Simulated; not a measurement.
# SrB3Te: what a guessed cell relaxes into, part 3 of 3

The task: take a trial cell of SrB3Te to zero force and stress.

DFT PBE, scalar-relativistic, plane waves, PAW. The steps go on from the part before.

## 4. Final relaxation

The end of the coarse run is made exact in the group found at a tolerance of 0.06 Å and reduced to its primitive cell.

input.yaml reads:

```yaml
crystal:
  lattice:
    - [4.6468497737, 0.0, 0.0]
    - [0.0, 4.6468497737, 0.0]
    - [0.0, 0.0, 4.6468497737]
  atoms:
    - { symbol: Sr, position: [0.0, 0.0, 0.0] }
    - { symbol: B, position: [0.0, 0.5, 0.5] }
    - { symbol: B, position: [0.5, 0.0, 0.5] }
    - { symbol: B, position: [0.5, 0.5, 0.0] }
    - { symbol: Te, position: [0.5, 0.5, 0.5] }
basis:
  ecutwfc: 420
kpoints:
  mp_grid: { grid: [8, 8, 8] }
hamiltonian:
  xc: pbe
scf:
  occupations: { method: gaussian, width: 0.1 }
output:
  forces: true
  stress: true
  eigenvalues: true
  write_density: true
  write_potential: true
  elf: true
  volumetric_format: npy
relax:
  adjacent_minimum: "off"
  f_tol: 0.01
  max_steps: 80
  cell: { stress_tol: 0.05 }
```

The run is started by

```sh
> dft run input.yaml --threads 1 --pin off --max-ram 2048MiB --backend cpu --events-out ev --progress --plain --runs-dir out
```

Output:

```text
Warning: RAYON_NUM_THREADS=1 ignored (pool sized by the plan → 1); use --threads N
Engine: dft, aarch64-unknown-linux-gnu
Pseudopotentials: kind: paw
Pseudopotential: Sr, paw, valence charge 10, recommended cutoff 420 eV (normal), Sr.paw
Pseudopotential: B, paw, valence charge 3, recommended cutoff 420 eV (normal), B.paw
Pseudopotential: Te, paw, valence charge 16, recommended cutoff 420 eV (normal), Te.paw
Functional definition: PBE
  parameter kappa = 0.804
  parameter beta = 0.06672455060314922
  exchange = pbe_x(kappa = kappa, mu = beta*pi^2/3)
  correlation = pbe_c(beta = beta)
Crystal: 5 atoms, lattice volume = 100.340 Å³
Basis set: ecut = 420 eV, 1935 PW (Γ), exchange–correlation on 64×64×64 points (8 copies of the dense FFT grid, shifted against one another)
Bands: 23, of which v1, the nominal top of the filled ones, is band 18 counted from 1 (17 counted from 0)
Symmetry: 48 space group operations
Space group: Pm-3m (ITA 221), of the structure as read, at distance tolerance 4.6e-5 Å
k-points: 35 of 512
Non-local potential: Sr, projectors of the file, l = 0: 3, l = 1: 2, l = 2: 2
Non-local potential: B, projectors of the file, l = 0: 2, l = 1: 2, l = 2: 1
Non-local potential: Te, projectors of the file, l = 0: 2, l = 1: 2, l = 2: 2, l = 3: 2
PAW form: soft (Blöchl's): semilocal exchange-correlation on the pseudo side does not see the compensation charge
PAW one-centre angular grid: Sr, 110 points (default); XC on 64 Gauss nodes
PAW one-centre angular grid: B, 110 points (default); XC on 64 Gauss nodes
PAW one-centre angular grid: Te, 590 points (default); XC on 64 Gauss nodes
Initial density: superposition of atomic densities (neutral atoms: chi_scale 0, normalization atom), corrected by the library's trained network
Initial wavefunctions: pseudopotential atomic-orbital guess
Functional: x = pbe(κ = 0.804, μ = 0.2195149727645171), c = pbe(β = 0.06672455060314922)
SCF iter   1: F=—  HF=-10984.003881 eV  |F-HF|=—  |Δ(HF+E_count)|=         —  Δρ=6.12e-3  dr2=2.41e-2  ethr=1.77e-3  ⟨swp⟩=8.1  Hψ=4735  notcnv=0
preconditioner: auto → Kerker (q_TF=auto, 2.289 Å⁻¹)  [metal: Δε(μ)=0.040 eV  Ē_g=10.040 eV  σ=0.100 eV  W_gap=0.22  n_scr=18 (ndim 8)  ℏωp=17.8 eV  f_vac=0.000  D(μ)=3.04/eV (n_scr^D=26)]
SCF iter   2: F=—  HF=-10984.000748 eV  |F-HF|=—  |Δ(HF+E_count)|=   3.13e-3  Δρ=3.57e-3  dr2=8.97e-3  ethr=6.89e-5  ⟨swp⟩=1.2  Hψ=1098  notcnv=0
SCF iter   3: F=—  HF=-10983.999193 eV  |F-HF|=—  |Δ(HF+E_count)|=   1.56e-3  Δρ=3.90e-4  dr2=1.99e-4  ethr=2.56e-5  ⟨swp⟩=2.7  Hψ=1333  notcnv=0
SCF iter   4: F=—  HF=-10983.999174 eV  |F-HF|=—  |Δ(HF+E_count)|=   1.90e-5  Δρ=1.61e-4  dr2=3.84e-5  ethr=5.69e-7  ⟨swp⟩=2.0  Hψ=1383  notcnv=0
SCF iter   5: F=—  HF=-10983.999086 eV  |F-HF|=—  |Δ(HF+E_count)|=   8.78e-5  Δρ=7.02e-5  dr2=8.22e-6  ethr=1.10e-7  ⟨swp⟩=2.1  Hψ=1350  notcnv=0
SCF iter   6: F=—  HF=-10983.999085 eV  |F-HF|=—  |Δ(HF+E_count)|=   1.17e-6  Δρ=1.59e-5  dr2=3.56e-7  ethr=2.35e-8  ⟨swp⟩=2.7  Hψ=1206  notcnv=0
SCF iter   7: F=-10983.999085 eV  HF=-10983.999085 eV  |F-HF|=2.15e-9  |Δ(HF+E_count)|=   1.44e-8  Δρ=3.27e-6  dr2=8.53e-9  ethr=2.86e-10  ⟨swp⟩=14.7  Hψ=6906  notcnv=0
SCF 1 converged in 7 iterations: F = -10983.999085 eV  dr2 = 8.53e-9
relax step   1: F+E_penalty+E_count = -10983.99908470 eV  Δ(F+E_penalty+E_count) = +0.000e0 eV  max|allowed force component| = 2.882e-29 eV/Å  Δτ_max = 0.0000 Å  P = -2.462 GPa  Ω = 100.340 Å³  (7 SCF iters, dr2 threshold 1.00e-7 eV, accepted)
Crystal: 5 atoms, lattice volume = 95.221 Å³
Basis set: ecut = 420 eV, 1863 PW (Γ), exchange–correlation on 64×64×64 points (8 copies of the dense FFT grid, shifted against one another)
Initial density: handed on by an earlier stage of this run
Initial wavefunctions: those handed on with the density
iter 1 solved again at ethr=5.58e-5 eV; its pass at ethr=3.10e-3 eV (dr2=1.95e-2 eV) is discarded
SCF iter   1: F=—  HF=-10984.041860 eV  |F-HF|=—  |Δ(HF+E_count)|=         —  Δρ=3.53e-3  dr2=2.11e-2  ethr=5.58e-5  ⟨swp⟩=1.9  Hψ=4975  notcnv=0
preconditioner: auto → Kerker (q_TF=auto, 2.309 Å⁻¹)  [metal: Δε(μ)=0.018 eV  Ē_g=10.147 eV  σ=0.100 eV  W_gap=0.10  n_scr=18 (ndim 8)  ℏωp=18.2 eV  f_vac=0.000  D(μ)=4.01/eV (n_scr^D=32)]
SCF iter   2: F=—  HF=-10984.036992 eV  |F-HF|=—  |Δ(HF+E_count)|=   4.87e-3  Δρ=1.96e-3  dr2=7.16e-3  ethr=5.58e-5  ⟨swp⟩=2.0  Hψ=893  notcnv=0
SCF iter   3: F=—  HF=-10984.034606 eV  |F-HF|=—  |Δ(HF+E_count)|=   2.39e-3  Δρ=3.73e-4  dr2=3.84e-4  ethr=2.05e-5  ⟨swp⟩=2.0  Hψ=1057  notcnv=0
SCF iter   4: F=—  HF=-10984.034450 eV  |F-HF|=—  |Δ(HF+E_count)|=   1.55e-4  Δρ=1.09e-4  dr2=2.49e-5  ethr=1.10e-6  ⟨swp⟩=2.1  Hψ=1103  notcnv=0
SCF iter   5: F=—  HF=-10984.034443 eV  |F-HF|=—  |Δ(HF+E_count)|=   7.56e-6  Δρ=3.11e-5  dr2=1.54e-6  ethr=7.11e-8  ⟨swp⟩=2.8  Hψ=1448  notcnv=0
SCF iter   6: F=-10984.034442 eV  HF=-10984.034442 eV  |F-HF|=3.68e-9  |Δ(HF+E_count)|=   3.03e-7  Δρ=5.24e-6  dr2=2.32e-8  ethr=1.43e-9  ⟨swp⟩=14.0  Hψ=7325  notcnv=0
SCF 2 converged in 6 iterations: F = -10984.034442 eV  dr2 = 2.32e-8
relax step   2: F+E_penalty+E_count = -10984.03444232 eV  Δ(F+E_penalty+E_count) = -3.536e-2 eV  max|allowed force component| = 4.654e-30 eV/Å  Δτ_max = 0.0000 Å  P = +0.478 GPa  Ω = 95.221 Å³  energy of the carried Pulay correction = +2.035e-3 eV  (6 SCF iters, dr2 threshold 5.00e-7 eV, accepted)
Crystal: 5 atoms, lattice volume = 96.017 Å³
iter 1 solved again at ethr=1.67e-6 eV; its pass at ethr=3.10e-3 eV (dr2=5.85e-4 eV) is discarded
SCF iter   1: F=—  HF=-10984.035462 eV  |F-HF|=—  |Δ(HF+E_count)|=         —  Δρ=5.85e-4  dr2=5.87e-4  ethr=1.67e-6  ⟨swp⟩=2.1  Hψ=4737  notcnv=0
preconditioner: auto → Kerker (q_TF=auto, 2.306 Å⁻¹)  [metal: Δε(μ)=0.016 eV  Ē_g=10.138 eV  σ=0.100 eV  W_gap=0.09  n_scr=18 (ndim 8)  ℏωp=18.2 eV  f_vac=0.000  D(μ)=3.65/eV (n_scr^D=26)]
SCF iter   2: F=—  HF=-10984.035329 eV  |F-HF|=—  |Δ(HF+E_count)|=   1.34e-4  Δρ=3.21e-4  dr2=1.96e-4  ethr=1.67e-6  ⟨swp⟩=1.8  Hψ=909  notcnv=0
SCF iter   3: F=—  HF=-10984.035214 eV  |F-HF|=—  |Δ(HF+E_count)|=   1.15e-4  Δρ=6.30e-5  dr2=1.13e-5  ethr=5.61e-7  ⟨swp⟩=2.0  Hψ=1053  notcnv=0
SCF iter   4: F=—  HF=-10984.035211 eV  |F-HF|=—  |Δ(HF+E_count)|=   3.26e-6  Δρ=1.91e-5  dr2=8.03e-7  ethr=3.22e-8  ⟨swp⟩=2.1  Hψ=1131  notcnv=0
iter 5 did not close the SCF: its close was put off for the readings that it lacked (scf_convergence_deferred on its scf_iter line)
SCF iter   5: F=-10984.035210 eV  HF=-10984.035210 eV  |F-HF|=1.92e-8  |Δ(HF+E_count)|=   2.38e-7  Δρ=5.96e-6  dr2=5.28e-8  ethr=2.29e-9  ⟨swp⟩=2.4  Hψ=1350  notcnv=0
SCF iter   6: F=-10984.035210 eV  HF=-10984.035210 eV  |F-HF|=2.51e-10  |Δ(HF+E_count)|=   8.25e-9  Δρ=1.03e-6  dr2=8.84e-10  ethr=1.51e-10  ⟨swp⟩=8.4  Hψ=5828  notcnv=0
SCF 3 converged in 6 iterations: F = -10984.035210 eV  dr2 = 8.84e-10
relax step   3: F+E_penalty+E_count = -10984.03521045 eV  Δ(F+E_penalty+E_count) = -7.681e-4 eV  max|allowed force component| = 2.459e-30 eV/Å  Δτ_max = 0.0000 Å  P = -0.033 GPa  Ω = 96.017 Å³  energy of the carried Pulay correction = +1.711e-3 eV  (6 SCF iters, dr2 threshold 5.00e-7 eV, accepted)
Initial wavefunctions: pseudopotential atomic-orbital guess (no wavefunctions were taken with the density)
iter 1 solved again at ethr=1.74e-7 eV; its pass at ethr=3.10e-3 eV (dr2=6.08e-5 eV) is discarded
SCF iter   1: F=—  HF=-10984.033753 eV  |F-HF|=—  |Δ(HF+E_count)|=         —  Δρ=4.66e-5  dr2=2.57e-7  ethr=1.74e-7  ⟨swp⟩=4.4  Hψ=7702  notcnv=0
preconditioner: auto → Kerker (q_TF=auto, 2.306 Å⁻¹)  [metal: Δε(μ)=0.014 eV  Ē_g=10.138 eV  σ=0.100 eV  W_gap=0.08  n_scr=18 (ndim 8)  ℏωp=18.2 eV  f_vac=0.000  D(μ)=3.68/eV (n_scr^D=26)]
SCF iter   2: F=—  HF=-10984.033706 eV  |F-HF|=—  |Δ(HF+E_count)|=   4.68e-5  Δρ=2.45e-5  dr2=6.53e-8  ethr=7.36e-10  ⟨swp⟩=2.4  Hψ=1507  notcnv=0
SCF iter   3: F=—  HF=-10984.033707 eV  |F-HF|=—  |Δ(HF+E_count)|=   7.07e-7  Δρ=4.61e-6  dr2=4.91e-9  ethr=1.87e-10  ⟨swp⟩=2.0  Hψ=1419  notcnv=0
iter 4 did not close the SCF: its close was put off for the readings that it lacked (scf_convergence_deferred on its scf_iter line)
SCF iter   4: F=-10984.033707 eV  HF=-10984.033707 eV  |F-HF|=4.00e-11  |Δ(HF+E_count)|=   2.17e-8  Δρ=2.70e-7  dr2=3.01e-11  ethr=1.40e-11  ⟨swp⟩=2.0  Hψ=1100  notcnv=0
iter 5 did not close the SCF: its close was put off for the readings that it lacked (scf_convergence_deferred on its scf_iter line)
SCF iter   5: F=-10984.033707 eV  HF=-10984.033707 eV  |F-HF|=0.00e0  |Δ(HF+E_count)|=  5.09e-11  Δρ=6.85e-8  dr2=3.70e-12  ethr=1.00e-12  ⟨swp⟩=1.3  Hψ=828  notcnv=0
iter 6 did not close the SCF: its close was put off for the readings that it lacked (scf_convergence_deferred on its scf_iter line)
SCF iter   6: F=-10984.033707 eV  HF=-10984.033707 eV  |F-HF|=1.82e-12  |Δ(HF+E_count)|=    0.00e0  Δρ=1.53e-8  dr2=3.66e-13  ethr=1.00e-12  ⟨swp⟩=1.0  Hψ=805  notcnv=0
iter 7 did not close the SCF: its close was put off for the readings that it lacked (scf_convergence_deferred on its scf_iter line)
SCF iter   7: F=-10984.033707 eV  HF=-10984.033707 eV  |F-HF|=5.46e-12  |Δ(HF+E_count)|=  3.64e-12  Δρ=4.18e-9  dr2=2.78e-14  ethr=1.00e-12  ⟨swp⟩=1.0  Hψ=805  notcnv=0
SCF iter   8: F=-10984.033707 eV  HF=-10984.033707 eV  |F-HF|=0.00e0  |Δ(HF+E_count)|=  3.64e-12  Δρ=8.92e-10  dr2=5.73e-16  ethr=1.00e-12  ⟨swp⟩=4.3  Hψ=3106  notcnv=0
SCF 4 converged in 8 iterations: F = -10984.033707 eV  dr2 = 5.73e-16
relax step   4: F+E_penalty+E_count = -10984.03370695 eV  Δ(F+E_penalty+E_count) = +1.503e-3 eV  max|allowed force component| = 1.657e-30 eV/Å  Δτ_max = 0.0000 Å  P = -0.047 GPa  Ω = 96.017 Å³  stress off target by 4.70e-2 GPa  SCF on the basis re-selected at this cell (its energy is not comparable with the rows above)  (8 SCF iters)
basis re-selected at this cell: Δ(F+E_penalty+E_count) = +1.503e-3 eV, ΔP = -0.014 GPa vs the last step (what re-selecting the basis moved, of the pressure what is left beyond the Pulay correction that the steps carried, after the strain that the cell walked since its last selection, with what the two solves' SCF thresholds leave and, on support functions, any second-order correction that the steps lacked; it is no measure of the basis error at this ecutwfc). This SCF's stress stands 4.70e-2 GPa from its target on what of the cell is left free (relax.cell.stress_tol is 5.00e-2 GPa) and its largest allowed force component is 1.66e-30 eV/Å (relax.f_tol is 1.00e-2 eV/Å): within both
SCF converged after 8 iterations
Free energy (F): -10984.033707 eV
Harris-Foulkes:  -10984.033707 eV  (|F-HF|=0.00e0)
Internal energy: -10984.015327 eV  (E = F + TS)
E sigma→0 (E₀):  -10984.024517 eV
Entropy (-TS):   -0.018380 eV (-3.676 meV/atom)
Fermi energy:    8.237898 eV
--- Per-component energies (eV) ---
  E_band       = -353.470422
  E_kinetic    = 547.111904
  E_local      = -2196.850498  (includes V_loc(G=0)·N_el)
  E_nonlocal   = -65.847827
  E_hartree    = 1081.185053
  E_xc         = -386.015008
  E_vxc        = -370.325979  (∫ρ·V_xc dr)
  E_paw        = -7593.744029  (= ΣΔE_a)
  E_vpaw       = -429.927956  (= ΣTr[D̂ρ^β])
  E_aug_tail   = -0.000172  (compensation charges beyond the density's cutoff)
  E_ewald      = -2369.854748
  E_smearing   = -0.018380  (= −TS)
  E_closure    = 0.000000  (closes the sum)
  Σ components = -10984.033707   (vs F -10984.033707, Δ=0.00e0)
--- Forces (eV/Å), atoms counted from 1 ---
  atom   1  Sr    -0.00000000    -0.00000000    -0.00000000
  atom   2  B     -0.00000000    -0.00000000    -0.00000000
  atom   3  B      0.00000000    -0.00000000     0.00000000
  atom   4  B      0.00000000    -0.00000000     0.00000000
  atom   5  Te    -0.00000000    -0.00000000     0.00000000
  max |Σ_I F_I| component: 2.89e-30 eV/Å
--- Stress (GPa, compression-positive) ---
       -0.047018      -0.000000       0.000000
       -0.000000      -0.047018      -0.000000
        0.000000      -0.000000      -0.047018
  P = ⅓ Tr σ = -0.0470 GPa (-0.470 kbar)
--- Band table (eV; the first three rows and the last of 35) ---
  k-point 0: bands = ["-30.0208", "-30.0208", "-29.9950", "-29.9950", "-29.9950", "-26.7735", "-8.7797", "-8.7797", "-8.7797", "-5.9188", "2.2749", "2.2749", "2.2749", "3.3329", "3.3329", "5.1337", "9.4722", "9.4722", "9.4722", "9.7095", "9.7095", "9.7095", "11.9173"]
  k-point 1: bands = ["-30.0208", "-30.0208", "-29.9950", "-29.9950", "-29.9950", "-26.7732", "-8.7963", "-8.7782", "-8.7782", "-5.8685", "1.5066", "2.2983", "2.2983", "3.3713", "3.9158", "5.6480", "9.0852", "9.2087", "9.2087", "9.4858", "9.5895", "9.5895", "12.0768"]
  k-point 2: bands = ["-30.0210", "-30.0208", "-29.9951", "-29.9951", "-29.9950", "-26.7725", "-8.8354", "-8.7745", "-8.7745", "-5.7415", "0.5527", "2.3564", "2.3564", "3.4703", "4.4039", "7.0691", "8.4201", "8.7244", "8.7244", "9.0031", "9.3470", "9.3470", "12.4150"]
  k-point 34: bands = ["-30.0212", "-30.0212", "-29.9955", "-29.9955", "-29.9955", "-26.7673", "-8.8297", "-8.8297", "-8.8297", "-5.0978", "0.1415", "0.1415", "0.1415", "6.0720", "6.0720", "6.0720", "9.2925", "9.2925", "11.4786", "11.4786", "11.4786", "11.8390", "11.8390"]
--- Relaxed structure (3 steps of the walk, 3 accepted, 1 SCFs on fresh bases) ---
  F+E_penalty+E_count = -10984.03370695 eV   max|allowed force component| = 1.657e-30 eV/Å   (the final SCF, on the basis selected at the relaxed cell)
  cell:  # Å, volume = 96.0174 Å³
    - [4.5791339496824826, -2.5679065925163143e-34, 5.7777898331617076e-34]
    - [-3.851859888774472e-34, 4.5791339496824826, 0.0]
    - [3.209883240645393e-34, 0.0, 4.5791339496824826]
  atoms:
    - { symbol: Sr, position: [-2.0722963278139928e-35, -3.7992099343285445e-36, 5.6124692211564845e-37] }
    - { symbol: B, position: [4.3172840162724156e-36, 0.5, 0.5] }
    - { symbol: B, position: [0.5, 1.813259286838145e-36, 0.5] }
    - { symbol: B, position: [0.5, 0.5, -7.339382827673388e-37] }
    - { symbol: Te, position: [0.5, 0.5, 0.5] }
```

Wall time 18 s (1 thread of Arm Neoverse V2, shared host); peak memory 0.39 GiB.

The steps of the relaxation:

| step | energy from step 1 (eV/cell) | largest force component (eV/Å) | pressure (GPa) | volume (Å³) |
| --- | --- | --- | --- | --- |
| 1 | 0.0000 | 0.0000 | -2.46 | 100.34 |
| 2 | -0.0354 | 0.0000 | 0.48 | 95.22 |
| 3 | -0.0361 | 0.0000 | -0.03 | 96.02 |
| 4 | -0.0346 | 0.0000 | -0.05 | 96.02 |

Step 1 is the start. Step 4 repeats the geometry before it on a plane-wave basis chosen anew for that cell, so its energy need not be comparable with the rows above.

|  | before | after | change |
| --- | --- | --- | --- |
| a (Å) | 4.647 | 4.579 | -1.5 % |
| b (Å) | 4.647 | 4.579 | -1.5 % |
| c (Å) | 4.647 | 4.579 | -1.5 % |
| volume (Å³/atom) | 20.07 | 19.20 | -4.3 % |
| shortest distance (Å) | 2.323 | 2.290 | -1.5 % |
| space group (0.01 Å) | Pm-3m | Pm-3m | same |

Forces and stress were held to the start's 48 operations: a distortion of lower symmetry was not tested.

Density in a lattice plane of the grid's cell (edges 4.58 and 4.58 Å, at 0.500 of the third edge), which holds B and Te.

Ten even steps from '0' (0.04 e/Å³) to '9' (15.76 e/Å³):
```
000000000000000000000000
000000000000000000000000
000000000000000000000000
000000000000000000000000
000000000000000000000000
000000000000000000000000
000000000001110000000000
000000000123432100000000
000000000247874200000000
000000001258985210000000
000000000247874200000000
000000000123432100000000
000000000001110000000000
000000000000000000000000
000000000000000000000000
000000000000000000000000
000000000000000000000000
000000000000000000000000
000000000000000000000000
000000000000000000000000
```
Columns run along the first of these edges and rows up along the second, over one cell in 24 and 20 even steps from the bottom left corner. Atoms in the plane (fractional): B at (0.00, 0.50), B at (0.50, 1.00), Te at (0.50, 0.50).

ELF in the same plane.

Ten even steps from '0' (0.00) to '9' (0.81):
```
112246789752125798764221
222234688987678988643222
333223467899999876432233
654332346789998764323345
887543345677777654334578
998764445555555554446789
889986555544444555568998
458998655421112455689985
026999754310001345799962
005999764200100246799950
026999754310001345799962
458998655421112455689985
889986555544444555568998
998764445555555554446789
887543345677777654334578
654332346789998764323345
333223467899999876432233
222234688987678988643222
112246789752125798764221
112346899630003699864321
```
Columns run along the first of these edges and rows up along the second, over one cell in 24 and 20 even steps from the bottom left corner. Atoms in the plane (fractional): B at (0.00, 0.50), B at (0.50, 1.00), Te at (0.50, 0.50).

Both are smooth fields of the valence electrons: close to the nuclei they are not physical.

Outside the cores ELF peaks at 0.82 in the shell around B, 0.8 Å from B.

## 5. Summary of results

This closing draws on all 3 parts. Changes of volume or cell count from the first structure of part 1.

| quantity | value |
| --- | --- |
| symmetry at the end (tolerance 0.05 Å) | space group Pm-3m (No. 221) |
| conventional cell | a = 4.579 Å, b = 4.579 Å, c = 4.579 Å, α = 90.00°, β = 90.00°, γ = 90.00° |
| volume | 19.20 Å³/atom |
| energy over the elements | +1.58 eV/atom |
| gap on the mesh | none (metal) |

In words: The space group Pm-3m (No. 221) is kept, and the volume per atom grows by 21.2 % from the first guess. With a positive formation energy it can't be a ground state. No finished test with a distortion of lower symmetry is shown, so the end may be a saddle point. The runs treat Te without spin-orbit coupling.
